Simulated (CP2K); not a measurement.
# CH7BSSi (SMILES CB([SiH3])S), run twice

Wanted: energy and gradient of CH7BSSi, GFN1-xTB.

Program for the calculation: CP2K 2026.2.

2 further runs of the same task are left out: 2 set aside as unsound or not needed.

**1. The molecule**

CH7BSSi: 11 atoms, total charge 0, spin state singlet. SMILES: `CB([SiH3])S`. Geometry: relaxed at GFN2-xTB. This is one conformer, not always the lowest.

Bond lengths: C1–B2 1.580 Å, B2–Si3 1.973 Å, B2–S4 1.781 Å, C1–H5 1.091 Å, C1–H6 1.091 Å, C1–H7 1.089 Å, Si3–H8 1.475 Å, Si3–H9 1.468 Å, Si3–H10 1.470 Å, S4–H11 1.333 Å. Some angles: C1–B2–Si3 121.9°, C1–B2–S4 116.3°, Si3–B2–S4 121.9°, B2–C1–H5 111.1°, B2–C1–H6 110.8°, B2–C1–H7 114.1°, B2–Si3–H8 112.7°, B2–Si3–H9 113.5°, B2–Si3–H10 112.2°, B2–S4–H11 99.8°.

**2. Try one**

The input, job.inp:

```
&GLOBAL
  PROJECT_NAME job
  RUN_TYPE ENERGY_FORCE
  PRINT_LEVEL MEDIUM
&END GLOBAL

&FORCE_EVAL
  METHOD Quickstep
  &DFT
    &QS
      METHOD XTB
      EPS_DEFAULT 1.0E-10
      &XTB
        GFN_TYPE 1
        CHECK_ATOMIC_CHARGES F
      &END XTB
    &END QS
    # cluster boundary conditions
    &POISSON
      PERIODIC NONE
      POISSON_SOLVER ANALYTIC
    &END POISSON
    &SCF
      SCF_GUESS ATOMIC
      EPS_SCF 1.0E-07
      MAX_SCF 80
      &DIAGONALIZATION
        ALGORITHM STANDARD
      &END DIAGONALIZATION
      &MIXING
        METHOD BROYDEN_MIXING
        ALPHA 0.4
        NBUFFER 8
      &END MIXING
    &END SCF
    # extra output
    &PRINT
      &MOMENTS
        PERIODIC F
        REFERENCE COM
        MAX_MOMENT 1
      &END MOMENTS
      &MO ON
        ENERGIES T
        OCCUPATION_NUMBERS T
        NDIGITS 6
        &EACH
          QS_SCF 0
        &END EACH
        ADD_LAST NUMERIC
      &END MO
      &HIRSHFELD OFF
      &END HIRSHFELD
    &END PRINT
  &END DFT
  # structure
  &SUBSYS
    &CELL
      ABC [Ang] 15.3 16.4 16.2
      PERIODIC NONE
    &END CELL
    &COORD
      UNIT bohr
      C     -0.3470482     2.7276496    -1.6231803
      B     -0.5260998    -0.1245141    -0.7551535
      Si     1.1480653    -1.3487731     2.3436761
      S     -2.2991920    -2.1789487    -2.7473405
      H      1.6161505     3.3155245    -1.8426153
      H     -1.1410544     3.9802923    -0.1912970
      H     -1.3145691     3.1307282    -3.3949497
      H      0.2027676    -3.8391865     3.1642141
      H      0.8322354     0.3478419     4.5159541
      H      3.8856360    -1.6763949     1.9976862
      H     -2.0568913    -4.3342191    -1.4669755
    &END COORD
    &TOPOLOGY
      &CENTER_COORDINATES
      &END CENTER_COORDINATES
    &END TOPOLOGY
  &END SUBSYS
  # extra output
  &PRINT
    &FORCES ON
    &END FORCES
  &END PRINT
&END FORCE_EVAL
```

On the command line:

```console
$ OMP_NUM_THREADS=1 cp2k.psmp job.inp > job.out
```

Log:

```text
*******************************************************************************
 *   ___                                                                       *
 *  /   \                                                                      *
 * [ABORT]                                                                     *
 *  \___/                            Unknown unit: Ang                         *
 *    |                                                                        *
 *  O/|                                                                        *
 * /| |                                                                        *
 * / \                                                   common/cp_units.F:384 *
 *******************************************************************************

 ===== Routine Calling Stack =====

            6 val_create_parsing
            5 section_vals_parse
            4 section_vals_parse
            3 section_vals_parse
            2 section_vals_parse
            1 read_input

Program received signal SIGABRT: Process abort signal.

Backtrace for this error:
#0  0x47288fd1f957 in ???
#1  0x4728b05d4cac in __pthread_kill_implementation
#2  0x4728b057bfb7 in raise
#3  0x4728b0565d37 in abort
#4  0x4728903f2d83 in ???
#5  0x4728903f4297 in ???
#6  0x4728903f4497 in ???
#7  0x472890429b03 in ???
#8  0x4728905609a7 in ???
#9  0x472890561aab in ???
#10  0x47289056367b in ???
#11  0x4728905638f7 in ???
#12  0x4728905638f7 in ???
#13  0x4728905638f7 in ???
#14  0x47288fe39807 in ???
#15  0x4728906a4e8b in ???
#16  0x4728906a9d0b in ???
#17  0x47288fdc0db3 in ???
#18  0x47288fdbef13 in ???
#19  0x4728b0566573 in __libc_start_call_main
#20  0x4728b0566657 in __libc_start_main_impl
#21  0x47288fdbf06f in ???
#22  0xffffffffffffffff in ???
```

Wall time 0.22 s (1 thread of Arm Neoverse V1, shared host).

**3. Diagnosis**

The input was rejected.

The log says `\___/                            Unknown unit: Ang`. What is wrong: the input holds a word that the program doesn't know.

**4. The mended input**

The input, run.inp:

```
&global
  project run
  run_type ENERGY_FORCE
  print_level MEDIUM
&end global

&force_eval
  method Quickstep
  &dft
    &qs
      method XTB
      eps_default 1.0E-10
      &xtb
        gfn_type 1
        check_atomic_charges F
      &end xtb
    &end qs
    &poisson
      periodic NONE
      poisson_solver ANALYTIC
    &end poisson
    &scf
      scf_guess ATOMIC
      eps_scf 1.0E-07
      max_scf 80
      &diagonalization
        algorithm STANDARD
      &end diagonalization
      &mixing
        method BROYDEN_MIXING
        alpha 0.4
        nbuffer 8
      &end mixing
    &end scf
    &print
      &moments
        periodic F
        reference COM
        max_moment 1
      &end moments
      &mo ON
        energies T
        occupation_numbers T
        ndigits 6
        &each
          qs_scf 0
        &end each
        add_last NUMERIC
      &end mo
      &hirshfeld OFF
      &end hirshfeld
    &end print
  &end dft
  &subsys
    &cell
      abc 15.3 16.4 16.2
      periodic NONE
    &end cell
    &coord
      UNIT bohr
      C     -0.3470482     2.7276496    -1.6231803
      B     -0.5260998    -0.1245141    -0.7551535
      Si     1.1480653    -1.3487731     2.3436761
      S     -2.2991920    -2.1789487    -2.7473405
      H      1.6161505     3.3155245    -1.8426153
      H     -1.1410544     3.9802923    -0.1912970
      H     -1.3145691     3.1307282    -3.3949497
      H      0.2027676    -3.8391865     3.1642141
      H      0.8322354     0.3478419     4.5159541
      H      3.8856360    -1.6763949     1.9976862
      H     -2.0568913    -4.3342191    -1.4669755
    &end coord
    &topology
      &center_coordinates
      &end center_coordinates
    &end topology
  &end subsys
  &print
    &forces ON
    &end forces
  &end print
&end force_eval
```

On the command line:

```console
$ OMP_NUM_THREADS=1 cp2k.psmp run.inp > run.out
```

Log:

```text
CP2K| version string:                                       CP2K version 2026.2
[...]
 GLOBAL| Method name                                                        CP2K
[...]
 GLOBAL| Run type                                                   ENERGY_FORCE
[...]
                             - Atoms:                                         11
[...]
                             - Spherical basis functions:                     40
[...]
 Number of electrons:                                                         24
[...]
     1 NoMix/Diag. 0.40E+00    0.0     0.48941215       -12.8626262561 -1.29E+01
[...]
    58 Broy./Diag. 0.40E+00    0.0     0.00000006       -12.8852736541  1.69E-08
  *** SCF run converged in    58 steps ***
[...]
 TB_DIPOLE| Moment [Debye]         -0.42081840      -0.25999716      -0.53058524
 TB_DIPOLE| Derivative [a.u.]       0.00000000       0.00000000       0.00000000
[...]
 ENERGY| Total FORCE_EVAL ( QS ) energy [hartree]            -12.885273658979351
 FORCES| Atomic forces [hartree/bohr]
 FORCES|   Atom     x               y               z               |f|
 FORCES|      1 -2.04313463E-03  4.79850467E-03 -5.11376644E-03   7.30415316E-03
 FORCES|      2  1.04489154E-03  1.50519519E-03  1.96101310E-03   2.68383741E-03
 FORCES|      3  3.29897808E-03 -6.78144000E-03  7.71428647E-03   1.07880212E-02
 FORCES|      4 -1.48176273E-03 -3.98238289E-03 -1.03863229E-03   4.37421436E-03
 FORCES|      5  1.76504780E-03 -1.03230275E-03  1.67029922E-04   2.05157054E-03
 FORCES|      6 -8.69545550E-04 -5.00373253E-04  1.75058746E-03   2.01768167E-03
 FORCES|      7 -5.96747856E-04 -2.93515631E-04 -1.12044720E-03   1.30294334E-03
 FORCES|      8  1.84155233E-03  4.20616277E-03 -1.36034183E-03   4.78890907E-03
 FORCES|      9  1.50046325E-03 -2.13772186E-03 -2.78196962E-03   3.81583538E-03
 FORCES|     10 -4.16075075E-03  1.13109715E-03  1.42907622E-03   4.54240976E-03
 FORCES|     11 -2.98991479E-04  3.08677660E-03 -1.60683579E-03   3.49277925E-03
 FORCES| Sum    -3.37891607E-16  1.10154941E-16  1.53956708E-17
 FORCES| Total atomic force                                       3.55727249E-16
[...]
```

Run time: 0.4 s. Hardware: 1 thread of Arm Neoverse V1, shared host.

**5. Summary of results**

Level: GFN1-xTB.

| quantity | value |
| --- | --- |
| total energy | -12.88527 Eh |
| dipole moment (from atomic charges alone) | 0.73 D |
| HOMO energy | -11.34 eV |
| dispersion energy | -10.42 kJ/mol |
| largest force on an atom | 0.555 eV/Å |

What this shows: The dipole comes from point charges on the atoms alone, without atomic dipoles, so it is partial. The largest force is 0.55 eV/Å: the shape isn't a stationary point for this species at this level.
